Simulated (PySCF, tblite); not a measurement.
# C6H8GeOSi: geometry, infrared bands and NMR shifts

What infrared bands and NMR shifts should C6H8GeOSi (`O=CCC#C[SiH2]C#[C][GeH3]`) show?

Programs: tblite 0.8.0 and PySCF 2.14.0, with density-fitted response routines of our own. Each step states its level of theory. These are calculated values for one molecule in the gas phase, unless marked as measured. Atoms are numbered from 0 throughout.

### 1 The molecule as given

17 atoms, charge 0, multiplicity 1; geometry from: force field or distance geometry start.

Bonds of the start (Å): O0–C1 1.23, C1–C2 1.49, C2–C3 1.48, C3–C4 1.20, C4–Si5 1.82, Si5–C6 1.81, C6–C7 1.21, C7–Ge8 1.89, C1–H9 1.08, C2–H10 1.11, C2–H11 1.10, Si5–H12 1.47, Si5–H13 1.47, Ge8–H14 1.56, Ge8–H15 1.56, Ge8–H16 1.55.

### 2 Relaxing the molecule with GFN2-xTB

What the job is given:

```
{"job": {"kind": "relax", "xc": "GFN2-xTB", "basis": "xTB"}, "charge": 0, "multiplicity": 1}
O      2.863700     0.400500     1.970300
C      3.320100     0.900600     0.947800
C      3.405800     0.099500    -0.306300
C      2.046500    -0.189800    -0.805500
C      0.936200    -0.446100    -1.189000
Si    -0.741200    -0.815100    -1.795000
C     -1.933000    -0.434700    -0.485600
C     -2.720700    -0.182400     0.394000
Ge    -3.967100     0.204200     1.761200
H      3.701800     1.910800     0.987400
H      3.934000     0.685600    -1.085300
H      3.941200    -0.848300    -0.127100
H     -0.832500    -2.237400    -2.135600
H     -1.024500     0.007400    -2.978000
H     -4.956900     1.308900     1.267400
H     -3.217700     0.720300     3.024300
H     -4.762700    -1.071900     2.124800
```

Started as:

```
OMP_NUM_THREADS=1 python probes_run.py task.json out
```

The driver reads the jobs from task.json and runs them one after another.

What it wrote:

```text
step      E/eV     max force
  0    -665.63474    3.127
  1    -665.71174    3.592
  2    -665.80259    0.519
  3    -665.82542    0.663
  4    -665.83302    1.134
  5    -665.84711    0.225
  6    -665.84815    0.367
  7    -665.85029    0.136
  8    -665.85112    0.087
  9    -665.85207    0.112
 10    -665.85269    0.097
 11    -665.85329    0.059
 12    -665.85366    0.048
 13    -665.85403    0.060
 14    -665.85438    0.064
 15    -665.85467    0.050
 16    -665.85489    0.049
 17    -665.85516    0.050
 18    -665.85565    0.098
 19    -665.85656    0.166
 20    -665.85808    0.240
 21    -665.86036    0.295
 22    -665.86408    0.268
 23    -665.86942    0.173
 24    -665.87364    0.311
 25    -665.87862    0.340
 26    -665.88333    0.273
 27    -665.88980    0.219
 28    -665.89541    0.300
 29    -665.89973    0.170
 30    -665.90142    0.425
 31    -665.90340    0.107
 32    -665.90472    0.102
 33    -665.90728    0.144
 34    -665.90889    0.130
 35    -665.91024    0.119
 36    -665.91138    0.178
 37    -665.91265    0.146
 38    -665.91372    0.323
 39    -665.91531    0.147
 40    -665.91682    0.129
 41    -665.91799    0.143
 42    -665.91922    0.102
 43    -665.92039    0.084
 44    -665.92134    0.118
 45    -665.92204    0.103
 46    -665.92294    0.188
 47    -665.92439    0.220
 48    -665.92646    0.142
 49    -665.92757    0.107
 50    -665.92891    0.097
 51    -665.93002    0.085
 52    -665.93116    0.091
 53    -665.93142    0.275
 54    -665.93239    0.073
 55    -665.93281    0.062
 56    -665.93391    0.082
 57    -665.93455    0.083
 58    -665.93526    0.090
 59    -665.93569    0.067
 60    -665.93611    0.057
 61    -665.93647    0.057
 62    -665.93671    0.054
 63    -665.93682    0.045
 64    -665.93694    0.055
 65    -665.93711    0.044
 66    -665.93734    0.065
 67    -665.93754    0.033
 68    -665.93765    0.055
 69    -665.93774    0.027
 70    -665.93784    0.035
 71    -665.93811    0.038
 72    -665.93842    0.031
 73    -665.93869    0.033
 74    -665.93883    0.024
 75    -665.93891    0.064
 76    -665.93901    0.023
 77    -665.93910    0.044
 78    -665.93925    0.074
 79    -665.93942    0.083
 80    -665.93963    0.065
 81    -665.93978    0.041
 82    -665.93987    0.018
 83    -665.93992    0.016
 84    -665.93996    0.016
 85    -665.94002    0.016
 86    -665.94010    0.017
 87    -665.94017    0.036
 88    -665.94020    0.041
 89    -665.94026    0.022
 90    -665.94028    0.012
 91    -665.94029    0.008
```

The steps of the relaxation: (not every step is listed)

```
step  energy from step 0 (eV)  largest force (eV/Å)
   0                   0.0000                3.1266
   1                  -0.0770                3.5917
   2                  -0.1679                0.5189
   3                  -0.1907                0.6626
   4                  -0.1983                1.1338
   5                  -0.2124                0.2248
   6                  -0.2134                0.3671
   7                  -0.2156                0.1359
   8                  -0.2164                0.0869
  15                  -0.2199                0.0502
  22                  -0.2293                0.2684
  29                  -0.2650                0.1698
  36                  -0.2766                0.1778
  43                  -0.2857                0.0836
  50                  -0.2942                0.0970
  57                  -0.2998                0.0828
  64                  -0.3022                0.0550
  71                  -0.3034                0.0382
  78                  -0.3045                0.0735
  85                  -0.3053                0.0157
  86                  -0.3054                0.0167
  87                  -0.3054                0.0364
  88                  -0.3055                0.0410
  89                  -0.3055                0.0220
  90                  -0.3055                0.0116
  91                  -0.3056                0.0081
```

Close pairs (by a distance rule), those that changed most:

```
   bond  before (Å)  after (Å)  change (Å)
Ge8–H14       1.563      1.492      -0.071
Ge8–H15       1.557      1.491      -0.065
Ge8–H16       1.547      1.492      -0.055
 Si5–C6       1.811      1.854      +0.043
  O0–C1       1.226      1.196      -0.030
 C4–Si5       1.821      1.850      +0.029
  C2–C3       1.477      1.449      -0.028
  C1–H9       1.081      1.107      +0.027
```

The next job starts from the end point, and lists it.

### 3 Vibrational analysis with GFN2-xTB

What the job is given:

```
{"job": {"kind": "ir", "xc": "GFN2-xTB", "basis": "xTB"}, "charge": 0, "multiplicity": 1}
O      3.863331     0.687509     2.026384
C      3.249860     0.860292     1.013926
C      3.362689     0.000548    -0.221148
C      2.051695    -0.262903    -0.779472
C      0.947035    -0.465016    -1.214688
Si    -0.742304    -0.776815    -1.901354
C     -1.934723    -0.394740    -0.534340
C     -2.712618    -0.146698     0.360378
Ge    -3.918557     0.234980     1.767711
H      2.531410     1.695291     0.901873
H      3.958199     0.557672    -0.954043
H      3.883058    -0.931180     0.016268
H     -0.862819    -2.187704    -2.284113
H     -0.982561     0.136834    -3.024808
H     -4.871839     1.294081     1.323891
H     -3.154333     0.712626     2.955814
H     -4.674521    -1.002747     2.117646
```

What it wrote:

```text
mode    cm-1     km/mol
  1     -13.5      0.01
  2      10.7      2.37
  3      18.9      0.89
  4      46.3      5.74
  5      97.3      2.64
  6     107.2      0.77
  7     134.0      3.11
  8     164.1      6.39
  9     218.1      6.31
 10     247.6      0.03
 11     279.3      7.46
 12     306.9      1.69
 13     354.8      9.98
 14     424.2      2.28
 15     441.5     29.63
 16     486.5    111.63
 17     539.9    128.88
 18     540.3    110.23
 19     553.2     21.41
 20     598.2     12.31
 21     697.8    542.56
 22     760.2    740.22
 23     767.1    109.00
 24     775.1     91.39
 25     815.3     33.23
 26     842.7    105.30
 27     843.4    110.53
 28     961.1     12.49
 29    1029.1     49.06
 30    1094.6      7.73
 31    1110.6     22.90
 32    1247.2      3.48
 33    1375.3     21.19
 34    1398.6     12.85
 35    1795.2    407.32
 36    2012.2    187.99
 37    2084.6    412.04
 38    2089.9    408.23
 39    2215.1    433.81
 40    2226.9     32.21
 41    2233.8    238.84
 42    2323.7    193.69
 43    2772.4     95.81
 44    2922.6      7.83
 45    2972.5     13.17
```

Which atoms move in the most intense modes:

```
cm⁻¹  km/mol                         atoms
 698   542.6            H13 41 %, H12 39 %
 760   740.2  H14 21 %, H16 21 %, H15 20 %
1795   407.3              C1 59 %, O0 40 %
2085   412.0            H14 56 %, H16 40 %
2090   408.2            H15 67 %, H16 25 %
2215   433.8            H13 71 %, H12 25 %
2234   238.8            H12 67 %, H13 25 %
2324   193.7              C3 52 %, C4 46 %
```

### 4 NMR shieldings: PBE0/pcSseg-1

The job, as its differences from that of step 3:

```diff
@@ -1,2 +1,2 @@
-{"job": {"kind": "ir", "xc": "GFN2-xTB", "basis": "xTB"}, "charge": 0, "multiplicity": 1}
+{"job": {"kind": "nmr", "xc": "PBE0", "basis": "pcSseg-1"}, "charge": 0, "multiplicity": 1}
 O      3.863331     0.687509     2.026384
```

With the program's defaults for keys left out, this is: GIAO PBE0/pcSseg-1 NMR shielding, non-relativistic, gas phase.

What it wrote:

```text
coarse grid: 69864 points
cycle   1  E = -2673.8264619090  dE =  5.053e-01  |g| = 1.206e+00  |ddm| = 4.355e+00
cycle   2  E = -2673.3868431330  dE =  4.396e-01  |g| = 1.893e+00  |ddm| = 2.501e+00
cycle   3  E = -2673.9857230625  dE = -5.989e-01  |g| = 4.514e-01  |ddm| = 1.941e+00
cycle   4  E = -2674.0227731381  dE = -3.705e-02  |g| = 1.083e-01  |ddm| = 3.856e-01
cycle   5  E = -2674.0236012379  dE = -8.281e-04  |g| = 7.794e-02  |ddm| = 1.172e-01
cycle   6  E = -2674.0250411431  dE = -1.440e-03  |g| = 1.127e-02  |ddm| = 5.876e-02
cycle   7  E = -2674.0250610493  dE = -1.991e-05  |g| = 6.132e-03  |ddm| = 1.216e-02
cycle   8  E = -2674.0250694651  dE = -8.416e-06  |g| = 2.082e-03  |ddm| = 5.322e-03
final grid: 146400 points
cycle   9  E = -2674.0251350829  dE =  3.026e-06  |g| = 4.149e-03  |ddm| = 5.141e-03
cycle  10  E = -2674.0251199817  dE =  1.510e-05  |g| = 8.932e-03  |ddm| = 8.649e-03
cycle  11  E = -2674.0251390401  dE = -1.906e-05  |g| = 6.479e-04  |ddm| = 5.990e-03
cycle  12  E = -2674.0251391336  dE = -9.354e-08  |g| = 1.445e-04  |ddm| = 5.425e-04
cycle  13  E = -2674.0251391384  dE = -4.839e-09  |g| = 2.243e-05  |ddm| = 1.183e-04
cycle  14  E = -2674.0251391386  dE = -1.073e-10  |g| = 9.803e-06  |ddm| = 2.089e-05
converged SCF energy = -2674.0251391386

GIAO shielding tensors (ppm)
atom      isotropic    diamagn.    paramagn.     s11        s22        s33       span
  0 O     -372.455     393.167    -765.622   -996.450   -460.533    339.618   1336.069
  1 C      -12.369     252.855    -265.224   -104.224    -20.555     87.671    191.895
  2 C      148.651     255.497    -106.847    129.182    143.149    173.621     44.439
  3 C       79.294     277.340    -198.046    -18.060     -8.623    264.565    282.625
  4 C       98.727     260.089    -161.362     12.032     23.262    260.887    248.855
  5 Si     443.588     883.482    -439.894    439.370    442.113    449.280      9.911
  6 C       72.813     263.893    -191.080    -27.838    -22.379    268.656    296.494
  7 C       73.517     275.883    -202.366    -23.443    -20.311    264.307    287.750
  8 Ge    1616.769    2754.539   -1137.770   1587.389   1588.942   1673.975     86.585
  9 H       21.897      31.824      -9.927     20.323     20.999     24.369      4.047
 10 H       28.450      27.330       1.119     24.241     27.503     33.605      9.363
 11 H       28.446      29.561      -1.115     24.520     27.871     32.946      8.427
 12 H       26.950      28.738      -1.787     23.410     25.496     31.946      8.536
 13 H       26.918      28.971      -2.054     23.404     25.510     31.839      8.435
 14 H       27.790      27.642       0.148     20.883     22.964     39.523     18.640
 15 H       27.764      29.368      -1.605     20.719     23.283     39.290     18.571
 16 H       27.788      27.642       0.146     20.879     22.946     39.539     18.660
```

Wall time 56 s (1 thread of Arm Neoverse V1, shared host); peak memory 0.98 GiB.

Shifts follow as δ = σ(reference) − σ, with reference shieldings (ppm) from runs at the same level and on the same kind of geometry: ¹H TMS 31.72, ¹³C TMS 186.9, ²⁹Si TMS 349.2, ¹⁷O H2O 336.1, ⁷³Ge GeMe4 1331. The references are single molecules in the gas phase, so shifts against H2O, NH3, PH3, H3PO4 or CFCl3 are not on the usual liquid scales and can be off by tens of ppm. Atoms listed in one row are averaged.

```
        atoms                              environment  σ (ppm)  δ (ppm)
           C1                 aldehyde carbonyl carbon    -12.4    199.3
           C6                            alkyne carbon     72.8    114.1
           C7                            alkyne carbon     73.5    113.4
           C3                            alkyne carbon     79.3    107.6
           C4                            alkyne carbon     98.7     88.2
           C2                  sp3 CH2 α to a carbonyl    148.7     38.3
           H9  hydrogen on an aldehyde carbonyl carbon    21.90     9.82
     H12, H13      hydrogen on a silicon bonded to 2 C    26.93     4.78
H14, H15, H16      hydrogen on a germanium bonded to C    27.78     3.94
     H10, H11   hydrogen on an sp3 CH2 α to a carbonyl    28.45     3.27
           O0                          aldehyde oxygen   -372.5    708.5
          Si5               silicon bonded to 2 C, 2 H    443.6    -94.4
          Ge8               germanium bonded to C, 3 H     1617     -286
```

The run also stored atomic charges by several schemes (e):

```
atoms  Mulliken    IAO  Hirshfeld  ESP fit
   O0     -0.33  -0.37      -0.21    -0.46
   C1      0.24   0.28       0.15     0.54
   C2     -0.20  -0.34      -0.06    -0.22
   C3      0.03  -0.01      -0.03     0.05
   C4     -0.45  -0.36      -0.17    -0.37
  Si5      0.70   0.81       0.38     0.55
   C6     -0.41  -0.32      -0.15    -0.22
   C7     -0.23  -0.27      -0.14    -0.16
  Ge8      0.36   0.53       0.34     0.35
```

Mayer bond orders: O0–C1 2.04, C1–C2 0.98, C2–C3 1.04, C3–C4 2.52, C4–Si5 1.00, Si5–C6 0.94, C6–C7 2.68, C7–Ge8 0.80.

### 5 Outcome

```
                                                              quantity                                       value
                             strongest single infrared mode (GFN2-xTB)                        760 cm⁻¹, 740 km/mol
                                          zero-point energy (GFN2-xTB)                               64.2 kcal/mol
                                ¹³C shifts against TMS (PBE0/pcSseg-1)  199.3, 114.1, 113.4, 107.6, 88.2, 38.3 ppm
¹H shifts against TMS (PBE0/pcSseg-1, means over atoms taken as alike)                  9.82, 4.78, 3.94, 3.27 ppm
                                ¹⁷O shifts against H2O (PBE0/pcSseg-1)                                   708.5 ppm
                               ²⁹Si shifts against TMS (PBE0/pcSseg-1)                                   -94.4 ppm
                             ⁷³Ge shifts against GeMe4 (PBE0/pcSseg-1)                                    -286 ppm
```

Over 91 steps the energy fell by 0.306 eV; of the close pairs, Ge8–H14 changed most, 1.563 to 1.492 Å. The lowest mode is slightly imaginary (14i cm⁻¹), a soft motion within the noise of the Hessian, so the minimum is not strictly shown. The strongest single mode, at 760 cm⁻¹, has its largest shares on H14, H16 and H15 (the list is cut at 3 atoms). Unscaled tight-binding wavenumbers are off by several per cent, some by more. Its intensities can rank the bands wrongly. The most deshielded carbon is C1 (aldehyde carbonyl carbon), at 199.3 ppm: the double bond to the heteroatom, with no lone-pair donor beside it, deshields it most. H9 (hydrogen on an aldehyde carbonyl carbon) lies farthest downfield among hydrogen, at 9.82 ppm; deshielded by the polar, anisotropic C=O bond. At PBE0/pcSseg-1: The widest tensor belongs to O0: span 1336 ppm, with a paramagnetic part of -766 ppm. Spin-orbit coupling is left out, which matters for shieldings and couplings at and beside the heavy atoms.
